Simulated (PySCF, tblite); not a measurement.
# C7H7NO: protonation, NMR shifts, part 4 of 4

tblite 0.8.0 and PySCF 2.14.0. Atoms count from 0. The steps go on from the part before.

### Step 28. NMR shifts: GIAO PBE0/pcSseg-1

What the job is given:

```
{"job": {"kind": "nmr", "xc": "PBE0", "basis": "pcSseg-1", "pop": false}, "charge": 0, "multiplicity": 1}
N      2.786077    -0.302858     0.151213
C      1.431609    -0.146997     0.081423
C      0.576170    -0.917938     0.900468
C     -0.795254    -0.784766     0.804796
C     -1.369369     0.116321    -0.105804
C     -2.827508     0.248806    -0.200461
O     -3.625738    -0.374965     0.459054
C     -0.523156     0.881859    -0.917378
C      0.853980     0.758352    -0.832029
H      3.181229    -0.795405     0.938730
H      3.381615     0.386022    -0.284221
H      1.012500    -1.624332     1.612010
H     -1.465185    -1.375363     1.434572
H     -3.172752     1.000182    -0.959659
H     -0.959553     1.588866    -1.629959
H      1.502378     1.360597    -1.473826
```

Method: GIAO PBE0/pcSseg-1 NMR shielding, non-relativistic, gas phase.

Output:

```text
coarse grid: 14096 points
cycle   1  E = -400.2262965774  dE =  1.662e+00  |g| = 8.028e-01  |ddm| = 4.015e+00
cycle   2  E = -399.8053186121  dE =  4.210e-01  |g| = 1.647e+00  |ddm| = 3.495e+00
cycle   3  E = -400.3583149698  dE = -5.530e-01  |g| = 1.864e-01  |ddm| = 2.786e+00
cycle   4  E = -400.3656231249  dE = -7.308e-03  |g| = 7.585e-02  |ddm| = 2.883e-01
cycle   5  E = -400.3668107602  dE = -1.188e-03  |g| = 2.952e-02  |ddm| = 1.038e-01
cycle   6  E = -400.3670175318  dE = -2.068e-04  |g| = 8.555e-03  |ddm| = 3.360e-02
cycle   7  E = -400.3670365939  dE = -1.906e-05  |g| = 2.716e-03  |ddm| = 1.134e-02
cycle   8  E = -400.3670384655  dE = -1.872e-06  |g| = 7.696e-04  |ddm| = 4.289e-03
final grid: 138264 points
cycle   9  E = -400.4272314343  dE = -1.727e-05  |g| = 1.242e-02  |ddm| = 4.633e-02
cycle  10  E = -400.4271565128  dE =  7.492e-05  |g| = 2.331e-02  |ddm| = 3.662e-02
cycle  11  E = -400.4272622824  dE = -1.058e-04  |g| = 2.726e-03  |ddm| = 2.648e-02
cycle  12  E = -400.4272637875  dE = -1.505e-06  |g| = 3.441e-04  |ddm| = 2.878e-03
cycle  13  E = -400.4272638100  dE = -2.252e-08  |g| = 1.982e-04  |ddm| = 5.848e-04
cycle  14  E = -400.4272638203  dE = -1.030e-08  |g| = 5.015e-05  |ddm| = 2.437e-04
cycle  15  E = -400.4272638209  dE = -5.651e-10  |g| = 1.594e-05  |ddm| = 5.698e-05
converged SCF energy = -400.4272638209

GIAO shielding tensors (ppm)
atom      isotropic    diamagn.    paramagn.     s11        s22        s33       span
  0 N      183.077     315.892    -132.815    143.120    163.535    242.578     99.458
  1 C       29.323     254.716    -225.392    -61.201     -1.761    150.932    212.133
  2 C       68.120     254.581    -186.461    -17.265     61.521    160.105    177.371
  3 C       48.243     250.709    -202.467    -60.017     21.943    182.802    242.820
  4 C       53.889     262.728    -208.840    -21.828     16.615    166.879    188.708
  5 C       -5.694     241.222    -246.916    -93.915     -4.646     81.478    175.393
  6 O     -291.993     398.257    -690.249   -866.276   -381.214    371.512   1237.789
  7 C       43.031     251.604    -208.573    -60.069     18.087    171.076    231.144
  8 C       69.967     253.762    -183.796    -14.438     63.553    160.784    175.221
  9 H       27.678      30.772      -3.094     21.013     26.484     35.537     14.523
 10 H       27.715      30.733      -3.018     20.999     26.528     35.617     14.618
 11 H       24.685      31.945      -7.260     20.761     24.919     28.374      7.613
 12 H       23.080      31.776      -8.696     19.325     23.306     26.610      7.284
 13 H       21.675      26.652      -4.976     19.142     21.888     23.996      4.855
 14 H       23.845      31.729      -7.884     21.596     23.670     26.270      4.674
 15 H       24.740      31.716      -6.976     21.026     24.956     28.239      7.213
```

It took 36 s on 1 thread of Arm Neoverse N1, shared host; peak memory 1.3 GiB.

The references, computed at this level on geometries of the same kind, shield at (ppm): $^{1}$H TMS 31.27, $^{13}$C TMS 184.4, $^{15}$N NH3 265.7, $^{17}$O H2O 334.6. Their shielding less the atom's gives the shift. The references are single molecules in the gas phase, so shifts against H2O, NH3, PH3, H3PO4 or CFCl3 are not on the usual liquid scales and can be off by tens of ppm. Atoms listed in one row are averaged.

| atoms | environment | σ (ppm) | δ (ppm) | δ scaled to CDCl3 |
| --- | --- | --- | --- | --- |
| C5 | aldehyde carbonyl carbon | -5.7 | 190.1 | 184.1 |
| C1 | aromatic carbon bearing nitrogen | 29.3 | 155.1 | 150.1 |
| C3, C7 | aromatic CH | 45.6 | 138.8 | 134.2 |
| C4 | substituted aromatic carbon | 53.9 | 130.5 | 126.2 |
| C2, C8 | aromatic CH | 69.0 | 115.4 | 111.5 |
| H13 | hydrogen on an aldehyde carbonyl carbon | 21.68 | 9.59 | 9.31 |
| H12, H14 | hydrogen on an aromatic CH | 23.46 | 7.80 | 7.61 |
| H11, H15 | hydrogen on an aromatic CH | 24.71 | 6.55 | 6.43 |
| H9, H10 | hydrogen on an aniline-type nitrogen | 27.70 | 3.57 | – |
| N0 | aniline-type nitrogen | 183.1 | 82.6 | – |
| O6 | aldehyde oxygen | -292.0 | 626.6 | – |

The scaled column applies a straight-line fit of computed shieldings to shifts measured in CDCl3 (root-mean-square error 0.21 ppm for H, 2.0 ppm for C).

Ring of atoms C1, C2, C3, C4, C7, C8: NICS(0) -7.3, NICS(1) -9.6, NICS(1)zz -22.2 ppm (means of both faces).

### Step 29. NMR shifts (C7H8NO+, [NH2+]=C1C=CC(=CO)C=C1): GIAO PBE0/pcSseg-1

What the job is given:

```
{"job": {"kind": "nmr", "xc": "PBE0", "basis": "pcSseg-1", "pop": false}, "charge": 1, "multiplicity": 1}
N      2.742835    -0.205455     0.196550
C      1.420451    -0.112218     0.112178
C      0.586190    -0.920490     0.948603
C     -0.770443    -0.830357     0.862262
C     -1.382647     0.073686    -0.063427
C     -2.756397     0.182254    -0.179793
O     -3.561550    -0.534560     0.545157
C     -0.543759     0.881244    -0.892554
C      0.815074     0.793530    -0.811755
H      3.185587    -0.843186     0.847070
H      3.349565     0.357343    -0.387450
H      1.050605    -1.610989     1.655994
H     -1.404100    -1.448474     1.501337
H     -3.194908     0.888306    -0.897717
H     -0.998206     1.576890    -1.602843
H      1.449669     1.411271    -1.450367
H     -4.495022    -0.355455     0.360605
```

With the program's defaults for keys left out, this is: GIAO PBE0/pcSseg-1 NMR shielding, non-relativistic, gas phase.

Output:

```text
coarse grid: 14712 points
cycle   1  E = -400.6603184717  dE =  1.921e+00  |g| = 5.670e-01  |ddm| = 4.098e+00
cycle   2  E = -400.6018278350  dE =  5.849e-02  |g| = 8.054e-01  |ddm| = 1.250e+00
cycle   3  E = -400.7248130023  dE = -1.230e-01  |g| = 8.889e-02  |ddm| = 7.359e-01
cycle   4  E = -400.7260804590  dE = -1.267e-03  |g| = 4.265e-02  |ddm| = 1.108e-01
cycle   5  E = -400.7264774423  dE = -3.970e-04  |g| = 1.339e-02  |ddm| = 5.124e-02
cycle   6  E = -400.7265159977  dE = -3.856e-05  |g| = 4.143e-03  |ddm| = 1.386e-02
cycle   7  E = -400.7265196705  dE = -3.673e-06  |g| = 1.463e-03  |ddm| = 4.427e-03
final grid: 143632 points
cycle   8  E = -400.7850442308  dE = -2.541e-05  |g| = 1.073e-02  |ddm| = 4.637e-02
cycle   9  E = -400.7849897041  dE =  5.453e-05  |g| = 1.853e-02  |ddm| = 2.716e-02
cycle  10  E = -400.7850679389  dE = -7.823e-05  |g| = 2.972e-03  |ddm| = 1.981e-02
cycle  11  E = -400.7850704452  dE = -2.506e-06  |g| = 6.907e-04  |ddm| = 3.539e-03
cycle  12  E = -400.7850705576  dE = -1.123e-07  |g| = 1.420e-04  |ddm| = 7.297e-04
cycle  13  E = -400.7850705621  dE = -4.567e-09  |g| = 4.538e-05  |ddm| = 1.527e-04
cycle  14  E = -400.7850705625  dE = -3.996e-10  |g| = 2.096e-05  |ddm| = 5.397e-05
converged SCF energy = -400.7850705625

GIAO shielding tensors (ppm)
atom      isotropic    diamagn.    paramagn.     s11        s22        s33       span
  0 N      139.307     316.534    -177.228     67.259    173.508    177.153    109.895
  1 C       19.193     254.620    -235.426    -59.132    -34.949    151.661    210.793
  2 C       61.311     254.093    -192.783    -27.674     51.425    160.181    187.855
  3 C       40.002     249.458    -209.456    -74.057     14.066    179.998    254.056
  4 C       63.656     260.873    -197.218    -10.682     29.774    171.874    182.556
  5 C        2.425     247.692    -245.266    -76.735    -20.610    104.621    181.356
  6 O      122.522     386.245    -263.723    -37.562    113.719    291.407    328.969
  7 C       31.725     250.163    -218.439    -82.566     12.413    165.327    247.893
  8 C       62.549     253.631    -191.082    -26.428     53.427    160.648    187.076
  9 H       25.539      29.232      -3.693     19.842     24.469     32.306     12.465
 10 H       25.561      29.287      -3.726     19.835     24.490     32.357     12.522
 11 H       24.200      30.508      -6.308     20.561     24.433     27.606      7.045
 12 H       22.622      30.333      -7.711     18.991     21.790     27.084      8.093
 13 H       23.269      29.021      -5.752     20.112     22.820     26.876      6.764
 14 H       23.459      30.795      -7.336     21.115     22.612     26.649      5.533
 15 H       24.273      30.585      -6.312     20.801     24.516     27.501      6.700
 16 H       23.576      24.585      -1.009     18.248     21.828     30.653     12.405
```

Wall time 41 s (1 thread of Arm Neoverse N1, shared host); peak memory 1 GiB.

Shifts follow as δ = σ(reference) − σ, with reference shieldings (ppm) from runs at the same level and on the same kind of geometry: $^{1}$H TMS 31.27, $^{13}$C TMS 184.4, $^{15}$N NH3 265.7, $^{17}$O H2O 334.6. The references are single molecules in the gas phase, so shifts against H2O, NH3, PH3, H3PO4 or CFCl3 are not on the usual liquid scales and can be off by tens of ppm. Atoms listed in one row are averaged.

| atoms | environment | σ (ppm) | δ (ppm) |
| --- | --- | --- | --- |
| C5 | carbon bonded to C, O, H | 2.4 | 182.0 |
| C1 | carbon bonded to 2 C, N | 19.2 | 165.2 |
| C7 | carbon bonded to 2 C, H | 31.7 | 152.7 |
| C3 | carbon bonded to 2 C, H | 40.0 | 144.4 |
| C2 | carbon bonded to 2 C, H | 61.3 | 123.1 |
| C8 | carbon bonded to 2 C, H | 62.5 | 121.9 |
| C4 | carbon bonded to 3 C | 63.7 | 120.8 |
| H12 | hydrogen on a carbon bonded to 2 C | 22.62 | 8.65 |
| H13 | hydrogen on a carbon bonded to C, O | 23.27 | 8.00 |
| H14 | hydrogen on a carbon bonded to 2 C | 23.46 | 7.81 |
| H16 | hydrogen on an oxygen bonded to C | 23.58 | 7.69 |
| H11 | hydrogen on a carbon bonded to 2 C | 24.20 | 7.07 |
| H15 | hydrogen on a carbon bonded to 2 C | 24.27 | 6.99 |
| H9, H10 | hydrogen on a nitrogen bonded to C | 25.55 | 5.72 |
| N0 | nitrogen bonded to C, 2 H | 139.3 | 126.4 |
| O6 | oxygen bonded to C, H | 122.5 | 212.0 |

Ring of atoms C1, C2, C3, C4, C7, C8: NICS(0) -2.9, NICS(1) -6.5, NICS(1)zz -12.4 ppm (means of both faces).

### Step 30. NMR shifts (C₇H₈NO+, [NH3+]c1ccc(C=O)cc1): GIAO PBE0/pcSseg-1

What the job is given:

```
{"job": {"kind": "nmr", "xc": "PBE0", "basis": "pcSseg-1", "pop": false}, "charge": 1, "multiplicity": 1}
N      2.826525    -0.363556     0.112968
C      1.362340    -0.193166     0.031970
C      0.556681    -0.967400     0.860359
C     -0.820518    -0.803488     0.775017
C     -1.362139     0.119051    -0.124937
C     -2.849869     0.267231    -0.192156
O     -3.589429    -0.381048     0.493629
C     -0.527972     0.883444    -0.943601
C      0.854355     0.732430    -0.871758
H      3.080202    -1.058796     0.826959
H      3.303529     0.514950     0.362288
H      0.984347    -1.688207     1.563574
H     -1.503475    -1.383669     1.400689
H     -3.225218     1.021899    -0.924911
H     -0.959301     1.603326    -1.644500
H      1.509787     1.328851    -1.512198
H      3.226877    -0.685932    -0.780115
```

Level: GIAO PBE0/pcSseg-1 NMR shielding, non-relativistic, gas phase.

Output:

```text
coarse grid: 14712 points
cycle   1  E = -400.5340402175  dE =  1.956e+00  |g| = 8.203e-01  |ddm| = 4.021e+00
cycle   2  E = -397.7555999936  dE =  2.778e+00  |g| = 2.569e+00  |ddm| = 5.451e+00
cycle   3  E = -400.6333534185  dE = -2.878e+00  |g| = 4.534e-01  |ddm| = 5.326e+00
cycle   4  E = -400.6874949738  dE = -5.414e-02  |g| = 2.051e-01  |ddm| = 5.799e-01
cycle   5  E = -400.6960939688  dE = -8.599e-03  |g| = 9.068e-02  |ddm| = 2.991e-01
cycle   6  E = -400.6980863410  dE = -1.992e-03  |g| = 4.176e-02  |ddm| = 1.149e-01
cycle   7  E = -400.6984730447  dE = -3.867e-04  |g| = 9.589e-03  |ddm| = 4.765e-02
cycle   8  E = -400.6984944071  dE = -2.136e-05  |g| = 2.542e-03  |ddm| = 1.036e-02
cycle   9  E = -400.6984957620  dE = -1.355e-06  |g| = 8.645e-04  |ddm| = 2.789e-03
final grid: 143632 points
cycle  10  E = -400.7575654476  dE = -2.537e-05  |g| = 1.121e-02  |ddm| = 4.888e-02
cycle  11  E = -400.7575041988  dE =  6.125e-05  |g| = 2.112e-02  |ddm| = 3.180e-02
cycle  12  E = -400.7575904739  dE = -8.628e-05  |g| = 2.672e-03  |ddm| = 2.282e-02
cycle  13  E = -400.7575919389  dE = -1.465e-06  |g| = 3.027e-04  |ddm| = 2.619e-03
cycle  14  E = -400.7575919527  dE = -1.376e-08  |g| = 1.938e-04  |ddm| = 5.518e-04
cycle  15  E = -400.7575919627  dE = -1.003e-08  |g| = 4.468e-05  |ddm| = 2.278e-04
cycle  16  E = -400.7575919632  dE = -4.659e-10  |g| = 1.177e-05  |ddm| = 4.513e-05
converged SCF energy = -400.7575919632

GIAO shielding tensors (ppm)
atom      isotropic    diamagn.    paramagn.     s11        s22        s33       span
  0 N      195.503     319.530    -124.027    168.230    192.189    226.091     57.861
  1 C       56.538     264.965    -208.426    -45.393     89.403    125.605    170.998
  2 C       57.095     254.894    -197.799    -36.560     45.463    162.382    198.942
  3 C       44.610     251.690    -207.080    -55.800      4.294    185.336    241.136
  4 C       39.189     264.160    -224.970    -60.565     12.105    166.027    226.592
  5 C       -5.241     240.445    -245.686    -99.775     -1.280     85.333    185.108
  6 O     -390.968     397.349    -788.318  -1077.716   -474.872    379.683   1457.400
  7 C       41.978     252.174    -210.196    -55.575      4.541    176.968    232.543
  8 C       58.022     253.118    -195.096    -38.622     41.403    171.284    209.905
  9 H       25.670      28.005      -2.335     18.786     23.379     34.845     16.058
 10 H       25.002      26.796      -1.793     18.600     21.982     34.425     15.825
 11 H       23.572      31.382      -7.810     19.606     23.699     27.411      7.806
 12 H       22.249      31.255      -9.005     17.686     23.062     26.001      8.316
 13 H       21.094      25.778      -4.685     18.522     21.494     23.266      4.744
 14 H       22.849      31.064      -8.215     19.734     23.270     25.544      5.810
 15 H       23.430      30.993      -7.563     19.572     23.328     27.390      7.818
 16 H       24.989      26.550      -1.562     18.678     21.872     34.416     15.738
```

Run time: 49 s. Hardware: 1 thread of Arm Neoverse N1, shared host; peak memory 1.1 GiB.

Shifts follow as δ = σ(reference) − σ, with reference shieldings (ppm) from runs at the same level and on the same kind of geometry: $^{1}$H TMS 31.27, $^{13}$C TMS 184.4, $^{15}$N NH3 265.7, $^{17}$O H2O 334.6. The references are single molecules in the gas phase, so shifts against H2O, NH3, PH3, H3PO4 or CFCl3 are not on the usual liquid scales and can be off by tens of ppm. Atoms listed in one row are averaged.

| atoms | environment | σ (ppm) | δ (ppm) |
| --- | --- | --- | --- |
| C5 | carbon bonded to C, O, H | -5.2 | 189.6 |
| C4 | carbon bonded to 3 C | 39.2 | 145.2 |
| C3, C7 | carbon bonded to 2 C, H | 43.3 | 141.1 |
| C1 | carbon bonded to 2 C, N | 56.5 | 127.9 |
| C2, C8 | carbon bonded to 2 C, H | 57.6 | 126.8 |
| H13 | hydrogen on a carbon bonded to C, O | 21.09 | 10.17 |
| H12, H14 | hydrogen on a carbon bonded to 2 C | 22.55 | 8.72 |
| H11, H15 | hydrogen on a carbon bonded to 2 C | 23.50 | 7.77 |
| H9, H10, H16 | hydrogen on a nitrogen bonded to C | 25.22 | 6.05 |
| N0 | nitrogen bonded to C, 3 H | 195.5 | 70.2 |
| O6 | oxygen bonded to C | -391.0 | 725.5 |

Ring of atoms C1, C2, C3, C4, C7, C8: NICS(0) -9.6, NICS(1) -11.4, NICS(1)zz -27.6 ppm (means of both faces).

### Step 31. Spectra of the species

What the job is given:

```
{"job": {"kind": "pa", "geom": {"xc": "PBE0", "basis": "def2-SVP", "d3": "d3bj", "grid": 1}, "level": {"xc": "wB97X", "basis": "def2-TZVP", "d3": "d3bj", "solvents": ["1,4-dioxane"]}, "spectra": true}, "charge": 0, "multiplicity": 1}
N      2.786077    -0.302858     0.151213
C      1.431609    -0.146997     0.081423
C      0.576170    -0.917938     0.900468
C     -0.795254    -0.784766     0.804796
C     -1.369369     0.116321    -0.105804
C     -2.827508     0.248806    -0.200461
O     -3.625738    -0.374965     0.459054
C     -0.523156     0.881859    -0.917378
C      0.853980     0.758352    -0.832029
H      3.181229    -0.795405     0.938730
H      3.381615     0.386022    -0.284221
H      1.012500    -1.624332     1.612010
H     -1.465185    -1.375363     1.434572
H     -3.172752     1.000182    -0.959659
H     -0.959553     1.588866    -1.629959
H      1.502378     1.360597    -1.473826
```

Output:

```text
nmr Nc1ccc(C=O)cc1 +0: GIAO PBE0/pcSseg-1 NMR shielding, non-relativistic, gas phase
nmr [NH2+]=C1C=CC(=CO)C=C1 +1: GIAO PBE0/pcSseg-1 NMR shielding, non-relativistic, gas phase
nmr [NH3+]c1ccc(C=O)cc1 +1: GIAO PBE0/pcSseg-1 NMR shielding, non-relativistic, gas phase
```

Wall time 2.1 min (1 thread of Arm Neoverse N1, shared host); peak memory 1.1 GiB.

This step only lists the spectra that were run on the species above.

### Step 32. Summary of results

This closing draws on all 4 parts.

| quantity | value |
| --- | --- |
| strongest single infrared mode (GFN2-xTB) | 1602 cm⁻¹, 592 km/mol |
| zero-point energy (GFN2-xTB) | 76.4 kcal/mol |
| point group | C1 |
| rotational constants (main isotopes) | 5.06, 1.00, 0.83 GHz |
| surface potential, least and greatest | -1.88 V and 2.32 V |
| proton affinity (−ΔH), O6 (wB97X-D3(BJ)/def2-TZVP) | 922.9 kJ/mol |
| proton affinity (−ΔH), C2 (wB97X-D3(BJ)/def2-TZVP) | 844.0 kJ/mol |
| proton affinity (−ΔH), C4 (wB97X-D3(BJ)/def2-TZVP) | 845.9 kJ/mol |
| proton affinity (−ΔH), N0 (wB97X-D3(BJ)/def2-TZVP) | 863.1 kJ/mol |
| $^{13}$C shifts against TMS (PBE0/pcSseg-1, means over atoms taken as alike) | 190.1, 155.1, 138.8, 130.5, 115.4 ppm |
| $^{1}$H shifts against TMS (PBE0/pcSseg-1, means over atoms taken as alike) | 9.59, 7.80, 6.55, 3.57 ppm |
| $^{15}$N shifts against NH3 (PBE0/pcSseg-1) | 82.6 ppm |
| $^{17}$O shifts against H2O (PBE0/pcSseg-1) | 626.6 ppm |

In words: All 42 modes are real, so the xTB geometry is a minimum. The strongest single mode, at 1602 cm⁻¹, has its largest shares on C2, C8, C7 and C3 (the list is cut at 4 atoms). GFN2-xTB is a fitted tight-binding method: band positions and strengths are rough. Its intensities can rank the bands wrongly. The optimisation took 2 steps and gained 0.032 eV; among the close pairs (by a distance rule), C7–H14 changed most, from 1.081 to 1.095 Å (PBE0/def2-SVP). At wB97X-D3(BJ)/def2-TZVP the proton affinity (−ΔH) runs from 844.0 kJ/mol (C2) to 922.9 kJ/mol (O6). C5 (aldehyde carbonyl carbon) lies farthest downfield among carbon, at 190.1 ppm; the double bond to the heteroatom, with no lone-pair donor beside it, deshields it most. H13 (hydrogen on an aldehyde carbonyl carbon) lies farthest downfield among hydrogen, at 9.59 ppm; the C=O anisotropy and electron withdrawal place aldehyde protons far downfield. At PBE0/pcSseg-1: Shielding is most anisotropic at O6 (span 1238 ppm, paramagnetic term -690 ppm). NICS(1)zz of -22 ppm above the planar ring from C1 marks a diatropic (aromatic) ring current.
